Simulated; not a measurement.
# Ho2C: a trial structure relaxed, part 2 of 2

Where does this trial cell of Ho2C go when cell and atoms are let free?

DFT PBE, scalar-relativistic, plane waves, PAW; 4f electrons in the core of a trivalent norm-conserving potential. The steps go on from the part before.

## (4) Full relaxation

The end of the coarse run is made exact in the group found at a tolerance of 0.06 Å and reduced to its primitive cell.

input.yaml reads:

```yaml
crystal:
  lattice:
    - [3.4836013952, 0.0, 0.0]
    - [-1.7418006976, 3.0168873049, 0.0]
    - [0.0, 0.0, 7.7917865303]
  atoms:
    - { symbol: Ho, position: [0.0, 0.0, 0.2143520736] }
    - { symbol: Ho, position: [0.0, 0.0, 0.7856479264] }
    - { symbol: C, position: [0.0, 0.0, 0.5] }
basis:
  ecutwfc: 690
kpoints:
  mp_grid: { grid: [18, 18, 6] }
hamiltonian:
  xc: pbe
  pseudopotentials:
    kind: paw
    paw: { Ho: "pseudopotentials/pbe/nc/lanthanide_3plus/Ho.nc.paw" }
scf:
  occupations: { method: gaussian, width: 0.1 }
output:
  forces: true
  stress: true
  eigenvalues: true
  write_density: true
  write_potential: true
  elf: true
  volumetric_format: npy
relax:
  adjacent_minimum: "off"
  f_tol: 0.01
  max_steps: 80
  cell: { stress_tol: 0.05 }
```

Launch:

```
$ dft run input.yaml --threads 1 --pin off --max-ram 2560MiB --backend cpu --events-out ev --progress --plain --runs-dir out
```

Standard output:

```text
Warning: RAYON_NUM_THREADS=1 ignored (pool sized by the plan → 1); use --threads N
Ho: read from a norm-conserving record beside PAW files; such a site has no one-centre terms, and under a hybrid no exact exchange with its core (scaled_semilocal), whatever hamiltonian.pseudopotentials.frozen_core_exchange says
Engine: dft, aarch64-unknown-linux-gnu
Pseudopotentials: kind: paw
Pseudopotential: Ho, nc, valence charge 11, recommended cutoff 680.284656 eV (normal), <dir>
Pseudopotential: C, paw, valence charge 4, recommended cutoff 420 eV (normal), C.paw
Functional definition: PBE
  parameter kappa = 0.804
  parameter beta = 0.06672455060314922
  exchange = pbe_x(kappa = kappa, mu = beta*pi^2/3)
  correlation = pbe_c(beta = beta)
Crystal: 3 atoms, lattice volume = 81.889 Å³
Basis set: ecut = 690 eV, 3387 PW (Γ), exchange–correlation on 60×60×144 points (8 copies of the dense FFT grid, shifted against one another)
Bands: 17, of which v1, the nominal top of the filled ones, is band 13 counted from 1 (12 counted from 0)
Symmetry: 24 space group operations
Space group: P6/mmm (ITA 191), of the structure as read, at distance tolerance 4.3e-5 Å
k-points: 148 of 1944
Non-local potential: Ho, projectors of the file, l = 0: 2, l = 1: 2, l = 2: 2, l = 3: 1
Non-local potential: C, projectors of the file, l = 0: 2, l = 1: 2, l = 2: 1
PAW form: soft (Blöchl's): semilocal exchange-correlation on the pseudo side does not see the compensation charge
PAW one-centre angular grid: C, 110 points (default); XC on 64 Gauss nodes
Initial density: superposition of atomic densities (chi_scale 0.1, normalization cell, long waves kept (reshape's long-wave potential 0.48 eV rms))
Initial wavefunctions: pseudopotential atomic-orbital guess
Functional: x = pbe(κ = 0.804, μ = 0.2195149727645171), c = pbe(β = 0.06672455060314922)
SCF iter   1: F=—  HF=-2650.419019 eV  |F-HF|=—  |Δ(HF+E_count)|=         —  Δρ=5.53e-2  dr2=8.39e0  ethr=3.10e-3  ⟨swp⟩=5.5  Hψ=11526  notcnv=0
preconditioner: auto → Kerker (q_TF=auto, 2.253 Å⁻¹)  [metal: Δε(μ)=0.013 eV  Ē_g=3.844 eV  σ=0.100 eV  W_gap=0.07  n_scr=22 (ndim 8)  ℏωp=13.0 eV  f_vac=0.000  D(μ)=4.26/eV (n_scr^D=36)]
SCF iter   2: F=—  HF=-2649.723490 eV  |F-HF|=—  |Δ(HF+E_count)|=   6.96e-1  Δρ=2.82e-2  dr2=1.24e0  ethr=3.10e-3  ⟨swp⟩=2.7  Hψ=4991  notcnv=0  defer=16
SCF iter   3: F=—  HF=-2649.517426 eV  |F-HF|=—  |Δ(HF+E_count)|=   2.06e-1  Δρ=1.27e-2  dr2=7.89e-1  ethr=3.10e-3  ⟨swp⟩=2.1  Hψ=4372  notcnv=0  defer=11
SCF iter   4: F=—  HF=-2649.426501 eV  |F-HF|=—  |Δ(HF+E_count)|=   9.09e-2  Δρ=4.99e-3  dr2=2.16e-2  ethr=3.03e-3  ⟨swp⟩=1.8  Hψ=3146  notcnv=0  defer=10
SCF iter   5: F=—  HF=-2649.427603 eV  |F-HF|=—  |Δ(HF+E_count)|=   1.10e-3  Δρ=1.37e-3  dr2=5.12e-3  ethr=8.32e-5  ⟨swp⟩=2.1  Hψ=4838  notcnv=0  defer=9
SCF iter   6: F=—  HF=-2649.427452 eV  |F-HF|=—  |Δ(HF+E_count)|=   1.51e-4  Δρ=3.29e-4  dr2=1.18e-4  ethr=1.97e-5  ⟨swp⟩=1.8  Hψ=2975  notcnv=0  defer=9
SCF iter   7: F=—  HF=-2649.427523 eV  |F-HF|=—  |Δ(HF+E_count)|=   7.16e-5  Δρ=5.74e-5  dr2=3.09e-6  ethr=4.52e-7  ⟨swp⟩=2.3  Hψ=3976  notcnv=0  defer=9
SCF iter   8: F=—  HF=-2649.427525 eV  |F-HF|=—  |Δ(HF+E_count)|=   1.98e-6  Δρ=1.93e-5  dr2=7.29e-7  ethr=1.19e-8  ⟨swp⟩=2.4  Hψ=4329  notcnv=0  defer=9
SCF iter   9: F=-2649.427525 eV  HF=-2649.427525 eV  |F-HF|=2.60e-9  |Δ(HF+E_count)|=   1.19e-8  Δρ=3.14e-6  dr2=9.31e-9  ethr=3.85e-10  ⟨swp⟩=11.5  Hψ=22153  notcnv=0
SCF 1 converged in 9 iterations: F = -2649.427525 eV  dr2 = 9.31e-9
relax step   1: F+E_penalty+E_count = -2649.42752526 eV  Δ(F+E_penalty+E_count) = +0.000e0 eV  max|allowed force component| = 1.375e-2 eV/Å  Δτ_max = 0.0000 Å  P = -0.079 GPa  Ω = 81.889 Å³  (9 SCF iters, dr2 threshold 1.00e-7 eV, accepted)
Crystal: 3 atoms, lattice volume = 81.152 Å³
Initial density: handed on by an earlier stage of this run
Initial wavefunctions: those handed on with the density
iter 1 solved again at ethr=1.36e-4 eV; its pass at ethr=3.10e-3 eV (dr2=3.53e-2 eV) is discarded
SCF iter   1: F=—  HF=-2649.430672 eV  |F-HF|=—  |Δ(HF+E_count)|=         —  Δρ=2.80e-3  dr2=3.60e-2  ethr=1.36e-4  ⟨swp⟩=1.0  Hψ=15647  notcnv=0
preconditioner: auto → Kerker (q_TF=auto, 2.257 Å⁻¹)  [metal: Δε(μ)=0.008 eV  Ē_g=3.932 eV  σ=0.100 eV  W_gap=0.05  n_scr=22 (ndim 8)  ℏωp=13.0 eV  f_vac=0.000  D(μ)=4.34/eV (n_scr^D=36)]
SCF iter   2: F=—  HF=-2649.428066 eV  |F-HF|=—  |Δ(HF+E_count)|=   2.61e-3  Δρ=1.28e-3  dr2=2.45e-3  ethr=1.36e-4  ⟨swp⟩=1.8  Hψ=2765  notcnv=0
SCF iter   3: F=—  HF=-2649.427577 eV  |F-HF|=—  |Δ(HF+E_count)|=   4.89e-4  Δρ=5.34e-4  dr2=1.72e-3  ethr=9.41e-6  ⟨swp⟩=2.2  Hψ=3985  notcnv=0
SCF iter   4: F=—  HF=-2649.427315 eV  |F-HF|=—  |Δ(HF+E_count)|=   2.63e-4  Δρ=1.33e-4  dr2=3.08e-5  ethr=6.61e-6  ⟨swp⟩=2.1  Hψ=3064  notcnv=0
SCF iter   5: F=—  HF=-2649.427326 eV  |F-HF|=—  |Δ(HF+E_count)|=   1.12e-5  Δρ=6.84e-5  dr2=4.71e-6  ethr=1.19e-7  ⟨swp⟩=2.3  Hψ=4290  notcnv=0
SCF iter   6: F=—  HF=-2649.427324 eV  |F-HF|=—  |Δ(HF+E_count)|=   2.24e-6  Δρ=1.64e-5  dr2=3.83e-7  ethr=1.81e-8  ⟨swp⟩=2.2  Hψ=4248  notcnv=0
SCF iter   7: F=-2649.427324 eV  HF=-2649.427324 eV  |F-HF|=5.60e-9  |Δ(HF+E_count)|=   2.62e-8  Δρ=3.88e-6  dr2=1.54e-8  ethr=6.81e-11  ⟨swp⟩=9.8  Hψ=22274  notcnv=0
SCF 2 converged in 7 iterations: F = -2649.427324 eV  dr2 = 1.54e-8
relax step   2: F+E_penalty+E_count = -2649.42732378 eV  Δ(F+E_penalty+E_count) = +2.015e-4 eV  max|allowed force component| = 2.750e-2 eV/Å  Δτ_max = 0.0114 Å  P = +0.090 GPa  Ω = 81.152 Å³  energy of the carried Pulay correction = +2.966e-5 eV  (7 SCF iters, dr2 threshold 1.77e-8 eV, rejected (line search))
Crystal: 3 atoms, lattice volume = 81.466 Å³
iter 1 solved again at ethr=5.05e-5 eV; its pass at ethr=3.10e-3 eV (dr2=1.31e-2 eV) is discarded
SCF iter   1: F=—  HF=-2649.428867 eV  |F-HF|=—  |Δ(HF+E_count)|=         —  Δρ=1.73e-3  dr2=1.34e-2  ethr=5.05e-5  ⟨swp⟩=1.0  Hψ=15633  notcnv=0
preconditioner: auto → Kerker (q_TF=auto, 2.255 Å⁻¹)  [metal: Δε(μ)=0.006 eV  Ē_g=3.952 eV  σ=0.100 eV  W_gap=0.03  n_scr=22 (ndim 8)  ℏωp=13.0 eV  f_vac=0.000  D(μ)=4.19/eV (n_scr^D=36)]
SCF iter   2: F=—  HF=-2649.427987 eV  |F-HF|=—  |Δ(HF+E_count)|=   8.79e-4  Δρ=8.67e-4  dr2=1.21e-3  ethr=5.05e-5  ⟨swp⟩=1.5  Hψ=2650  notcnv=0
SCF iter   3: F=—  HF=-2649.427788 eV  |F-HF|=—  |Δ(HF+E_count)|=   2.00e-4  Δρ=3.78e-4  dr2=7.57e-4  ethr=4.67e-6  ⟨swp⟩=2.2  Hψ=3380  notcnv=0
SCF iter   4: F=—  HF=-2649.427668 eV  |F-HF|=—  |Δ(HF+E_count)|=   1.20e-4  Δρ=7.67e-5  dr2=1.50e-5  ethr=2.91e-6  ⟨swp⟩=2.1  Hψ=3372  notcnv=0
SCF iter   5: F=—  HF=-2649.427668 eV  |F-HF|=—  |Δ(HF+E_count)|=   6.20e-7  Δρ=3.33e-5  dr2=1.09e-6  ethr=5.75e-8  ⟨swp⟩=2.2  Hψ=4051  notcnv=0
SCF iter   6: F=—  HF=-2649.427668 eV  |F-HF|=—  |Δ(HF+E_count)|=   6.40e-7  Δρ=9.04e-6  dr2=8.89e-8  ethr=4.17e-9  ⟨swp⟩=2.5  Hψ=4367  notcnv=0
SCF iter   7: F=—  HF=-2649.427668 eV  |F-HF|=—  |Δ(HF+E_count)|=   3.67e-9  Δρ=2.52e-6  dr2=4.65e-9  ethr=3.42e-10  ⟨swp⟩=2.3  Hψ=4071  notcnv=0
SCF iter   8: F=—  HF=-2649.427668 eV  |F-HF|=—  |Δ(HF+E_count)|=   3.07e-9  Δρ=5.29e-7  dr2=4.08e-10  ethr=1.79e-11  ⟨swp⟩=2.5  Hψ=4577  notcnv=0
SCF iter   9: F=-2649.427668 eV  HF=-2649.427668 eV  |F-HF|=7.28e-12  |Δ(HF+E_count)|=  1.41e-11  Δρ=1.06e-7  dr2=1.86e-11  ethr=1.00e-12  ⟨swp⟩=6.6  Hψ=16232  notcnv=0
SCF 3 converged in 9 iterations: F = -2649.427668 eV  dr2 = 1.86e-11
relax step   3: F+E_penalty+E_count = -2649.42766787 eV  Δ(F+E_penalty+E_count) = -1.426e-4 eV  max|allowed force component| = 7.821e-3 eV/Å  Δτ_max = 0.0031 Å  P = +0.037 GPa  Ω = 81.466 Å³  energy of the carried Pulay correction = +1.699e-5 eV  (9 SCF iters, accepted)
Initial wavefunctions: pseudopotential atomic-orbital guess (no wavefunctions were taken with the density)
iter 1 solved again at ethr=3.19e-7 eV; its pass at ethr=3.10e-3 eV (dr2=8.30e-5 eV) is discarded
SCF iter   1: F=—  HF=-2649.427652 eV  |F-HF|=—  |Δ(HF+E_count)|=         —  Δρ=3.52e-6  dr2=4.38e-9  ethr=3.19e-7  ⟨swp⟩=4.3  Hψ=20462  notcnv=0
eigensolver tolerance schedule: the retry pair's looser diagonalisation over-reported the residual by 18963.85 of it (diagonalisation noise at an unbounded share of the residual, at the tolerance the schedule requests for it); recorded, not acted on — ethr = c·dr2/N_el stays at c = 1.0e-1
preconditioner: auto → Kerker (q_TF=auto, 2.255 Å⁻¹)  [metal: Δε(μ)=0.008 eV  Ē_g=3.941 eV  σ=0.100 eV  W_gap=0.05  n_scr=22 (ndim 8)  ℏωp=13.0 eV  f_vac=0.000  D(μ)=4.20/eV (n_scr^D=36)]
SCF iter   2: F=—  HF=-2649.427652 eV  |F-HF|=—  |Δ(HF+E_count)|=   1.84e-7  Δρ=1.99e-6  dr2=5.19e-9  ethr=1.68e-11  ⟨swp⟩=4.3  Hψ=7463  notcnv=0
SCF iter   3: F=—  HF=-2649.427652 eV  |F-HF|=—  |Δ(HF+E_count)|=  1.26e-10  Δρ=1.08e-6  dr2=5.01e-10  ethr=1.68e-11  ⟨swp⟩=1.2  Hψ=2582  notcnv=0
SCF iter   4: F=-2649.427652 eV  HF=-2649.427652 eV  |F-HF|=2.55e-11  |Δ(HF+E_count)|=  3.00e-10  Δρ=2.93e-7  dr2=1.71e-11  ethr=1.00e-12  ⟨swp⟩=8.3  Hψ=16736  notcnv=0
SCF 4 converged in 4 iterations: F = -2649.427652 eV  dr2 = 1.71e-11
relax step   4: F+E_penalty+E_count = -2649.42765213 eV  Δ(F+E_penalty+E_count) = +1.574e-5 eV  max|allowed force component| = 7.824e-3 eV/Å  Δτ_max = 0.0000 Å  P = +0.036 GPa  Ω = 81.466 Å³  stress off target by 3.72e-2 GPa  SCF on the basis re-selected at this cell (its energy is not comparable with the rows above)  (4 SCF iters)
basis re-selected at this cell: Δ(F+E_penalty+E_count) = +1.574e-5 eV, ΔP = -0.001 GPa vs the last step (what re-selecting the basis moved, of the pressure what is left beyond the Pulay correction that the steps carried, after the strain that the cell walked since its last selection, with what the two solves' SCF thresholds leave and, on support functions, any second-order correction that the steps lacked; it is no measure of the basis error at this ecutwfc). This SCF's stress stands 3.72e-2 GPa from its target on what of the cell is left free (relax.cell.stress_tol is 5.00e-2 GPa) and its largest allowed force component is 7.82e-3 eV/Å (relax.f_tol is 1.00e-2 eV/Å): within both
SCF converged after 4 iterations
Free energy (F): -2649.427652 eV
Harris-Foulkes:  -2649.427652 eV  (|F-HF|=2.55e-11)
Internal energy: -2649.406646 eV  (E = F + TS)
E sigma→0 (E₀):  -2649.417149 eV
Entropy (-TS):   -0.021006 eV (-7.002 meV/atom)
Fermi energy:    7.594316 eV
--- Per-component energies (eV) ---
  E_band       = -306.286624
  E_kinetic    = 671.391438
  E_local      = -1420.085539  (includes V_loc(G=0)·N_el)
  E_nonlocal   = 57.189445
  E_hartree    = 426.506030
  E_xc         = -647.918712
  E_vxc        = -462.805219  (∫ρ·V_xc dr)
  E_paw        = -97.930637  (= ΣΔE_a)
  E_vpaw       = -4.988747  (= ΣTr[D̂ρ^β])
  E_aug_tail   = 0.000000  (compensation charges beyond the density's cutoff)
  E_ewald      = -1638.558672
  E_smearing   = -0.021006  (= −TS)
  E_closure    = -0.000000  (closes the sum)
  Σ components = -2649.427652   (vs F -2649.427652, Δ=0.00e0)
--- Forces (eV/Å), atoms counted from 1 ---
  atom   1  Ho     0.00000000    -0.00000000    -0.00782409
  atom   2  Ho    -0.00000000    -0.00000000     0.00782409
  atom   3  C      0.00000000    -0.00000000     0.00000000
  max |Σ_I F_I| component: 1.16e-18 eV/Å
--- Stress (GPa, compression-positive) ---
        0.037249      -0.000000      -0.000000
        0.000000       0.037249      -0.000000
       -0.000000      -0.000000       0.033710
  P = ⅓ Tr σ = 0.0361 GPa (0.361 kbar)
--- Band table (eV; the first three rows and the last of 148) ---
  k-point 0: bands = ["-41.1404", "-41.1229", "-16.1300", "-15.8002", "-15.7978", "-15.7978", "-15.7708", "-15.7708", "-1.2870", "4.0410", "4.9744", "6.7115", "7.9047", "8.7266", "8.7266", "10.0285", "10.0285"]
  k-point 1: bands = ["-41.1403", "-41.1229", "-16.1218", "-15.8094", "-15.7974", "-15.7974", "-15.7713", "-15.7713", "-1.2542", "3.8514", "5.0877", "6.5862", "8.1381", "8.7492", "8.7492", "10.0374", "10.0374"]
  k-point 2: bands = ["-41.1402", "-41.1230", "-16.1036", "-15.8294", "-15.7964", "-15.7964", "-15.7722", "-15.7722", "-1.1861", "3.5440", "5.2553", "6.3943", "8.5430", "8.7969", "8.7969", "10.0570", "10.0570"]
  k-point 147: bands = ["-41.0953", "-41.0788", "-16.1880", "-16.1880", "-16.1559", "-16.1559", "-15.9913", "-15.7523", "-0.1143", "6.1500", "6.2753", "6.2753", "7.6636", "7.6636", "9.3819", "9.3819", "9.5965"]
--- Relaxed structure (3 steps of the walk, 2 accepted, 1 SCFs on fresh bases) ---
  F+E_penalty+E_count = -2649.42765213 eV   max|allowed force component| = 7.824e-3 eV/Å   (the final SCF, on the basis selected at the relaxed cell)
  cell:  # Å, volume = 81.4659 Å³
    - [3.476569440357097, 0.0, 0.0]
    - [-1.7382847201785485, 3.0107974533698947, 0.0]
    - [0.0, 0.0, 7.782930939542037]
  atoms:
    - { symbol: Ho, position: [-4.502128079367472e-37, 4.433216143328155e-37, 0.21395005552333957] }
    - { symbol: Ho, position: [3.690793214904784e-37, -2.2166080716640777e-37, 0.7860499444766605] }
    - { symbol: C, position: [8.1133486446269e-38, -2.2166080716640777e-37, 0.5] }
```

Run time: 99 s. Hardware: 1 thread of Arm Neoverse V2, shared host; peak memory 0.61 GiB.

Relaxation path:

| step | E - E(step 1) (eV/cell) | largest force component (eV/Å) | pressure (GPa) | volume (Å³) |
| --- | --- | --- | --- | --- |
| 1 | 0.0000 | 0.0138 | -0.08 | 81.89 |
| 2 | 0.0002 | 0.0275 | 0.09 | 81.15 |
| 3 | -0.0001 | 0.0078 | 0.04 | 81.47 |
| 4 | -0.0001 | 0.0078 | 0.04 | 81.47 |

Step 1 is the start. Step 4 repeats the geometry before it on a plane-wave basis chosen anew for that cell, so its energy need not be comparable with the rows above. Step 2 was tried and not accepted.

|  | before | after | change |
| --- | --- | --- | --- |
| a (Å) | 3.484 | 3.477 | -0.2 % |
| b (Å) | 3.484 | 3.477 | -0.2 % |
| c (Å) | 7.792 | 7.783 | -0.1 % |
| volume (Å³/atom) | 27.30 | 27.16 | -0.5 % |
| shortest distance (Å) | 2.226 | 2.226 | 0.0 % |
| space group (0.01 Å) | P6/mmm | P6/mmm | same |

The run keeps the 24 symmetry operations of the start, so it could not have lowered the symmetry.

Density in a lattice plane of the grid's cell (edges 3.48 and 7.78 Å, at 0.000 of the third edge), which holds Ho and C.

Ten even steps from '0' (0.05 e/Å³) to '9' (3.19 e/Å³):
```
0000000000
3200000002
9830000038
3861000168
6951000159
7520000025
2100000001
3200000002
6410000014
5410000014
6410000014
3200000002
2100000001
7520000025
6951000159
3861000168
9830000038
3200000002
0000000000
0000000000
```
Columns run along the first of these edges and rows up along the second, over one cell in 10 and 20 even steps from the bottom left corner. Atoms in the plane (fractional): Ho at (1.00, 0.21), Ho at (0.00, 0.79), C at (0.00, 0.50).

ELF in the same plane.

Ten even steps from '0' (0.05) to '9' (0.88):
```
2101343101
9720242027
9972131279
0694121496
3893020398
8840010048
4310010013
9974101479
8986202689
0476202674
8986202689
9974101479
4310010013
8840010048
3893020398
0694121496
9972131279
9720242027
2101343101
0002454200
```
Columns run along the first of these edges and rows up along the second, over one cell in 10 and 20 even steps from the bottom left corner. Atoms in the plane (fractional): Ho at (1.00, 0.21), Ho at (0.00, 0.79), C at (0.00, 0.50).

Both are smooth fields of the valence electrons: close to the nuclei they are not physical.

The highest ELF values outside the cores: 0.94 in the shell around C, 0.5 Å from C; 0.61 between the atoms, 2.1 Å from Ho.

## (5) What came out

This closing draws on all 2 parts. Changes of volume or cell count from the first structure of part 1.

| quantity | value |
| --- | --- |
| symmetry at the end (tolerance 0.05 Å) | space group P6/mmm (No. 191) |
| conventional cell | a = 3.477 Å, b = 3.477 Å, c = 7.783 Å, α = 90.00°, β = 90.00°, γ = 120.00° |
| volume | 27.16 Å³/atom |
| energy over the elements | +1.43 eV/atom |
| gap on the mesh | none (metal) |

In words: The space group P6/mmm (No. 191) is kept, and the volume per atom grows by 9.8 % from the first guess. The formation energy is positive, so the separate elements lie lower. No finished test with a distortion of lower symmetry is shown, so the end may be a saddle point. Spin-orbit coupling is left out for Ho. The lanthanide's 4f electrons sit in the core of its potential, so it is trivalent by construction and shows no f bands or moments.

